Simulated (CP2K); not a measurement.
# singlet CH4ClGe+: levels of theory compared

We compute a comparison of 3 runs (BLYP-D3(BJ)/DZVP-MOLOPT-SR-GTH, PBE/TZV2P-MOLOPT-PBE-GTH, revPBE-D3(BJ)/TZV2P-MOLOPT-PBE-GTH) of singlet CH4ClGe+. 

The results are computed with CP2K 2026.2.

### 1 The molecule

CH4ClGe+ has 7 atoms, charge +1, and is taken as a singlet. SMILES of the parent species: `[CH3][GeH][Cl]`. The coordinates come from a PBE0-D4/def2-TZVP relaxation. That shape belongs to the parent species and isn't relaxed for this state.

Bond lengths: C1–Ge2 1.957 Å, Ge2–Cl3 2.169 Å, C1–H4 1.092 Å, C1–H5 1.089 Å, C1–H6 1.091 Å, Ge2–H7 1.553 Å. Angles: C1–Ge2–Cl3 107.0°, C1–Ge2–H7 112.6°, Cl3–Ge2–H7 105.6°, Ge2–C1–H4 108.6°, Ge2–C1–H5 110.0°, Ge2–C1–H6 109.8°, H4–C1–H5 109.4°, H4–C1–H6 109.5°, H5–C1–H6 109.6°.

### 2 A single-point energy at BLYP-D3(BJ)/DZVP-MOLOPT-SR-GTH (core potential) (run 1)

Input file calc.inp:

```
&GLOBAL
  PROJECT_NAME calc
  RUN_TYPE ENERGY
  PRINT_LEVEL MEDIUM
&END

&FORCE_EVAL
  METHOD QS
  &DFT
    BASIS_SET_FILE_NAME BASIS_MOLOPT
    POTENTIAL_FILE_NAME GTH_POTENTIALS
    CHARGE 1
    MULTIPLICITY 1
    &QS
      METHOD GPW
      EPS_DEFAULT 1.0E-10
    &END
    &MGRID
      CUTOFF 400
      REL_CUTOFF 50
      NGRIDS 4
    &END
    &POISSON
      PERIODIC NONE
      POISSON_SOLVER MULTIPOLE
    &END
    &SCF
      SCF_GUESS ATOMIC
      EPS_SCF 1.0E-06
      MAX_SCF 150
      ADDED_MOS 5
      &DIAGONALIZATION
        ALGORITHM STANDARD
      &END
      &MIXING
        METHOD BROYDEN_MIXING
        ALPHA 0.3
        NBUFFER 8
      &END
    &END
    &XC
      &XC_FUNCTIONAL BLYP
      &END
      &VDW_POTENTIAL
        POTENTIAL_TYPE PAIR_POTENTIAL
        &PAIR_POTENTIAL
          TYPE DFTD3(BJ)
          PARAMETER_FILE_NAME dftd3.dat
          REFERENCE_FUNCTIONAL BLYP
          R_CUTOFF 15
        &END
      &END
    &END
    &PRINT
      &MOMENTS
        PERIODIC F
        REFERENCE COM
        MAX_MOMENT 1
      &END
      &MO ON
        ENERGIES T
        OCCUPATION_NUMBERS T
        NDIGITS 6
        &EACH
          QS_SCF 0
        &END
        ADD_LAST NUMERIC
      &END
      &HIRSHFELD OFF
      &END
    &END
  &END
  &SUBSYS
    &CELL
      ABC [angstrom] 10.7 9.7 10.2
      PERIODIC NONE
    &END
    &COORD
      C      4.409300     5.312000     4.532450
      Ge     5.847800     3.988100     4.611250
      Cl     6.159400     3.511900     6.703850
      H      4.709000     6.188100     5.111650
      H      3.496200     4.895000     4.955150
      H      4.232500     5.603000     3.496150
      H      7.203800     4.549100     4.104250
    &END
    &KIND C
      BASIS_SET DZVP-MOLOPT-SR-GTH-q4
      POTENTIAL GTH-BLYP-q4
    &END
    &KIND Ge
      BASIS_SET DZVP-MOLOPT-SR-GTH-q4
      POTENTIAL GTH-BLYP-q4
    &END
    &KIND Cl
      BASIS_SET DZVP-MOLOPT-SR-GTH-q7
      POTENTIAL GTH-BLYP-q7
    &END
    &KIND H
      BASIS_SET DZVP-MOLOPT-SR-GTH-q1
      POTENTIAL GTH-BLYP-q1
    &END
  &END
&END
```

Run with:

```bash
$ OMP_NUM_THREADS=1 cp2k.psmp calc.inp > calc.out
```

Standard output:

```text
CP2K| version string:                                       CP2K version 2026.2
[...]
 GLOBAL| Method name                                                        CP2K
[...]
 GLOBAL| Run type                                                         ENERGY
[...]
 DFT| Spin restricted Kohn-Sham (RKS) calculation                            RKS
 DFT| Multiplicity                                                             1
[...]
 DFT| Charge                                                                   1
[...]
 FUNCTIONAL| BECKE88:
 FUNCTIONAL| LYP:
[...]
 QS| Method:                                                                 GPW
[...]
 QS| Density cutoff [a.u.]:                                                200.0
[...]
 QS| Relative density cutoff [a.u.]:                                        25.0
[...]
                             - Atoms:                                          7
[...]
                             - Spherical basis functions:                     59
[...]
 Number of electrons:                                                         18
[...]
     1 NoMix/Diag. 0.30E+00    0.8     0.68507607       -25.7110521477 -2.57E+01
[...]
    20 Broy./Diag. 0.30E+00    1.0     0.00000043       -26.5681456839  1.05E-07
  *** SCF run converged in    20 steps ***
[...]
  Overlap energy of the core charge distribution:               0.00000141227900
  Self energy of the core charge distribution:                -61.06501689128835
  Core Hamiltonian energy:                                     15.55385299096046
  Hartree energy:                                              25.78665733192051
  Exchange-correlation energy:                                 -6.83231759903707
  Dispersion energy:                                           -0.01132292872739
  Total energy:                                               -26.56814568389286
[...]
                     Mulliken Population Analysis
 #  Atom  Element  Kind  Atomic population                           Net charge
       1     C        1          4.247029                             -0.247029
       2     Ge       2          3.130390                              0.869610
       3     Cl       3          7.043174                             -0.043174
       4     H        4          0.890745                              0.109255
       5     H        4          0.897841                              0.102159
       6     H        4          0.900427                              0.099573
       7     H        4          0.890395                              0.109605
 # Total charge                             18.000000                  1.000000
[...]
  Dipole moment [Debye]
    X= -0.1110701E+01 Y=  0.1254474E+01 Z= -0.2965485E+01  Total=      3.4060921
 ENERGY| Total FORCE_EVAL ( QS ) energy [hartree]            -26.568145683892858
[...]
```

Wall time 21 s (1 thread of Arm Neoverse V2, shared host); peak memory 1.5 GiB.

### 3 A single-point energy at PBE/TZV2P-MOLOPT-PBE-GTH (core potential) (run 2)

Input file qs.inp:

```
&GLOBAL
   PROJECT_NAME qs
   RUN_TYPE ENERGY
   PRINT_LEVEL MEDIUM
&END GLOBAL

&FORCE_EVAL
   METHOD Quickstep
   &DFT
      BASIS_SET_FILE_NAME BASIS_MOLOPT_UZH
      POTENTIAL_FILE_NAME POTENTIAL_UZH
      CHARGE 1
      # Quickstep
      &QS
         METHOD GPW
         EPS_DEFAULT 1.0E-10
      &END QS
      &MGRID
         CUTOFF 400
         REL_CUTOFF 50
         NGRIDS 4
      &END MGRID
      &POISSON
         PERIODIC NONE
         POISSON_SOLVER MULTIPOLE
      &END POISSON
      # self-consistent field
      &SCF
         SCF_GUESS ATOMIC
         EPS_SCF 1.0E-06
         MAX_SCF 150
         ADDED_MOS 5
         &DIAGONALIZATION
            ALGORITHM STANDARD
         &END DIAGONALIZATION
         &MIXING
            METHOD BROYDEN_MIXING
            ALPHA 0.3
            NBUFFER 8
         &END MIXING
      &END SCF
      # exchange and correlation
      &XC
         &XC_FUNCTIONAL PBE
         &END XC_FUNCTIONAL
      &END XC
      # extra output
      &PRINT
         &MOMENTS
            PERIODIC F
            REFERENCE COM
            MAX_MOMENT 1
         &END MOMENTS
         &MO ON
            ENERGIES T
            OCCUPATION_NUMBERS T
            NDIGITS 6
            &EACH
               QS_SCF 0
            &END EACH
            ADD_LAST NUMERIC
         &END MO
         &HIRSHFELD OFF
         &END HIRSHFELD
      &END PRINT
   &END DFT
   &SUBSYS
      &CELL
         ABC 10.7 9.7 10.2
         PERIODIC NONE
      &END CELL
      &COORD
         C      4.409300     5.312000     4.532450
         Ge     5.847800     3.988100     4.611250
         Cl     6.159400     3.511900     6.703850
         H      4.709000     6.188100     5.111650
         H      3.496200     4.895000     4.955150
         H      4.232500     5.603000     3.496150
         H      7.203800     4.549100     4.104250
      &END COORD
      &KIND C
         BASIS_SET TZV2P-MOLOPT-PBE-GTH-q4
         POTENTIAL GTH-PBE-q4
      &END KIND
      &KIND Ge
         BASIS_SET TZV2P-MOLOPT-PBE-GTH-q4
         POTENTIAL GTH-PBE-q4
      &END KIND
      &KIND Cl
         BASIS_SET TZV2P-MOLOPT-PBE-GTH-q7
         POTENTIAL GTH-PBE-q7
      &END KIND
      &KIND H
         BASIS_SET TZV2P-MOLOPT-PBE-GTH-q1
         POTENTIAL GTH-PBE-q1
      &END KIND
   &END SUBSYS
&END FORCE_EVAL
```

Run with:

```bash
$ OMP_NUM_THREADS=1 cp2k.psmp -i qs.inp -o qs.out
```

Standard output:

```text
CP2K| version string:                                       CP2K version 2026.2
[...]
 GLOBAL| Method name                                                        CP2K
[...]
 GLOBAL| Run type                                                         ENERGY
[...]
 DFT| Spin restricted Kohn-Sham (RKS) calculation                            RKS
 DFT| Multiplicity                                                             1
[...]
 DFT| Charge                                                                   1
[...]
 FUNCTIONAL| PBE:
 QS| Method:                                                                 GPW
[...]
 QS| Density cutoff [a.u.]:                                                200.0
[...]
 QS| Relative density cutoff [a.u.]:                                        25.0
[...]
                             - Atoms:                                          7
[...]
                             - Spherical basis functions:                    143
[...]
 Number of electrons:                                                         18
[...]
     1 NoMix/Diag. 0.30E+00    1.0     0.84569004       -25.9867008339 -2.60E+01
[...]
    24 Broy./Diag. 0.30E+00    1.3     0.00000087       -26.6389312190  1.13E-06
  *** SCF run converged in    24 steps ***
[...]
  Overlap energy of the core charge distribution:               0.00000147569363
  Self energy of the core charge distribution:                -61.01011484097375
  Core Hamiltonian energy:                                     15.43970086949738
  Hartree energy:                                              25.83101380317682
  Exchange-correlation energy:                                 -6.89953252643963
  Total energy:                                               -26.63893121904555
[...]
                     Mulliken Population Analysis
 #  Atom  Element  Kind  Atomic population                           Net charge
       1     C        1          4.057778                             -0.057778
       2     Ge       2          3.066675                              0.933325
       3     Cl       3          7.073031                             -0.073031
       4     H        4          0.904893                              0.095107
       5     H        4          0.923555                              0.076445
       6     H        4          0.931633                              0.068367
       7     H        4          1.042435                             -0.042435
 # Total charge                             18.000000                  1.000000
[...]
  Dipole moment [Debye]
    X= -0.1271666E+01 Y=  0.1319393E+01 Z= -0.2902628E+01  Total=      3.4326640
 ENERGY| Total FORCE_EVAL ( QS ) energy [hartree]            -26.638931219045549
[...]
```

Run time: 32 s. Hardware: 1 thread of Arm Neoverse V2, shared host; peak memory 1.5 GiB.

### 4 The energy at revPBE-D3(BJ)/TZV2P-MOLOPT-PBE-GTH (core potential) (run 3)

Input file calc.inp:

```
&FORCE_EVAL
   METHOD QUICKSTEP
   &DFT
      BASIS_SET_FILE_NAME BASIS_MOLOPT_UZH
      POTENTIAL_FILE_NAME POTENTIAL_UZH
      CHARGE 1
      # Quickstep
      &QS
         METHOD GPW
         EPS_DEFAULT 1.0E-10
      &END
      &MGRID
         CUTOFF 400
         REL_CUTOFF 50
         NGRIDS 4
      &END
      # isolated system
      &POISSON
         PERIODIC NONE
         POISSON_SOLVER MULTIPOLE
      &END
      # self-consistent field
      &SCF
         SCF_GUESS ATOMIC
         EPS_SCF 1.0E-06
         MAX_SCF 50
         &OT
            MINIMIZER DIIS
            PRECONDITIONER FULL_SINGLE_INVERSE
         &END
         &OUTER_SCF
            EPS_SCF 1.0E-06
            MAX_SCF 8
         &END
      &END
      # functional
      &XC
         &XC_FUNCTIONAL
            &PBE
               PARAMETRIZATION REVPBE
            &END
         &END
         &VDW_POTENTIAL
            POTENTIAL_TYPE PAIR_POTENTIAL
            &PAIR_POTENTIAL
               TYPE DFTD3(BJ)
               PARAMETER_FILE_NAME dftd3.dat
               REFERENCE_FUNCTIONAL revPBE
               R_CUTOFF 15
            &END
         &END
      &END
      &PRINT
         &MOMENTS
            PERIODIC F
            REFERENCE COM
            MAX_MOMENT 1
         &END
         &MO_CUBES
            NLUMO 1
            NHOMO -1
            WRITE_CUBE F
         &END
         &HIRSHFELD OFF
         &END
      &END
   &END
   &SUBSYS
      # box in angstrom
      &CELL
         ABC 10.7 9.7 10.2
         PERIODIC NONE
      &END
      &COORD
         C     -0.733100     0.438400    -0.261900
         Ge     0.705400    -0.885500    -0.183100
         Cl     1.017000    -1.361700     1.909500
         H     -0.433400     1.314500     0.317300
         H     -1.646200     0.021400     0.160800
         H     -0.909900     0.729400    -1.298200
         H      2.061400    -0.324500    -0.690100
      &END
      &TOPOLOGY
         &CENTER_COORDINATES
         &END
      &END
      &KIND C
         BASIS_SET TZV2P-MOLOPT-PBE-GTH-q4
         POTENTIAL GTH-PBE-q4
      &END
      &KIND Ge
         BASIS_SET TZV2P-MOLOPT-PBE-GTH-q4
         POTENTIAL GTH-PBE-q4
      &END
      &KIND Cl
         BASIS_SET TZV2P-MOLOPT-PBE-GTH-q7
         POTENTIAL GTH-PBE-q7
      &END
      &KIND H
         BASIS_SET TZV2P-MOLOPT-PBE-GTH-q1
         POTENTIAL GTH-PBE-q1
      &END
   &END
&END

&GLOBAL
   PROJECT_NAME calc
   RUN_TYPE ENERGY
   PRINT_LEVEL MEDIUM
&END
```

Run with:

```bash
$ OMP_NUM_THREADS=1 cp2k.psmp -i calc.inp > calc.out 2>&1
```

Standard output (excerpt; [...] marks lines left out):

```text
CP2K| version string:                                       CP2K version 2026.2
[...]
 GLOBAL| Method name                                                        CP2K
[...]
 GLOBAL| Run type                                                         ENERGY
[...]
 DFT| Spin restricted Kohn-Sham (RKS) calculation                            RKS
 DFT| Multiplicity                                                             1
[...]
 DFT| Charge                                                                   1
[...]
 FUNCTIONAL| PBE:
[...]
 QS| Method:                                                                 GPW
[...]
 QS| Density cutoff [a.u.]:                                                200.0
[...]
 QS| Relative density cutoff [a.u.]:                                        25.0
[...]
                             - Atoms:                                          7
[...]
                             - Spherical basis functions:                    143
[...]
 Number of electrons:                                                         18
[...]
     1 OT DIIS     0.80E-01    1.0     0.15484303       -24.5113246535 -2.45E+01
[...]
    35 OT DIIS     0.80E-01    1.1     0.00000093       -26.6985551456 -3.21E-10
  *** SCF run converged in    35 steps ***
[...]
  Overlap energy of the core charge distribution:               0.00000147569363
  Self energy of the core charge distribution:                -61.01011484097375
  Core Hamiltonian energy:                                     15.47851954960757
  Hartree energy:                                              25.80480418801728
  Exchange-correlation energy:                                 -6.95956791615335
  Dispersion energy:                                           -0.01219760182190
  Total energy:                                               -26.69855514563052
[...]
                     Mulliken Population Analysis
 #  Atom  Element  Kind  Atomic population                           Net charge
       1     C        1          4.073225                             -0.073225
       2     Ge       2          3.070807                              0.929193
       3     Cl       3          7.079898                             -0.079898
[...]
  Dipole moment [Debye]
    X= -0.1276648E+01 Y=  0.1319687E+01 Z= -0.2887196E+01  Total=      3.4215942
[...]
 HOMO - LUMO gap [eV] :    1.938920
 ENERGY| Total FORCE_EVAL ( QS ) energy [hartree]            -26.698555145630518
[...]
```

It took 39 s on 1 thread of Arm Neoverse V2, shared host; peak memory 0.84 GiB.

### 5 All runs side by side

```
run                                                level  core potential  iteration cap  energy (Eh)  HOMO energy (eV)  LUMO energy (eV)  HOMO–LUMO gap (eV)  wall time
  1      BLYP-D3(BJ)/DZVP-MOLOPT-SR-GTH (core potential)        GTH-BLYP            150   -26.568146            -12.96            -11.05                1.91       21 s
  2            PBE/TZV2P-MOLOPT-PBE-GTH (core potential)         GTH-PBE            150   -26.638931            -13.19            -11.24                1.95       32 s
  3  revPBE-D3(BJ)/TZV2P-MOLOPT-PBE-GTH (core potential)         GTH-PBE             50   -26.698555            -13.15            -11.22                1.94       39 s
```

### 6 Summary of results

| quantity | value |
| --- | --- |
| run 3: total energy | -26.69856 Eh |
| run 3: HOMO energy | -13.15 eV |
| run 3: LUMO energy | -11.22 eV |
| run 3: HOMO–LUMO gap | 1.94 eV |
| run 3: dispersion energy | -32.02 kJ/mol |

What this shows: The HOMO–LUMO gap runs from 1.91 eV (BLYP-D3(BJ)/DZVP-MOLOPT-SR-GTH) to 1.95 eV (PBE/TZV2P-MOLOPT-PBE-GTH). The two ends differ in method and basis. Totals of different functionals can't be ranked against each other. All runs together took 92 s, the longest 39 s.
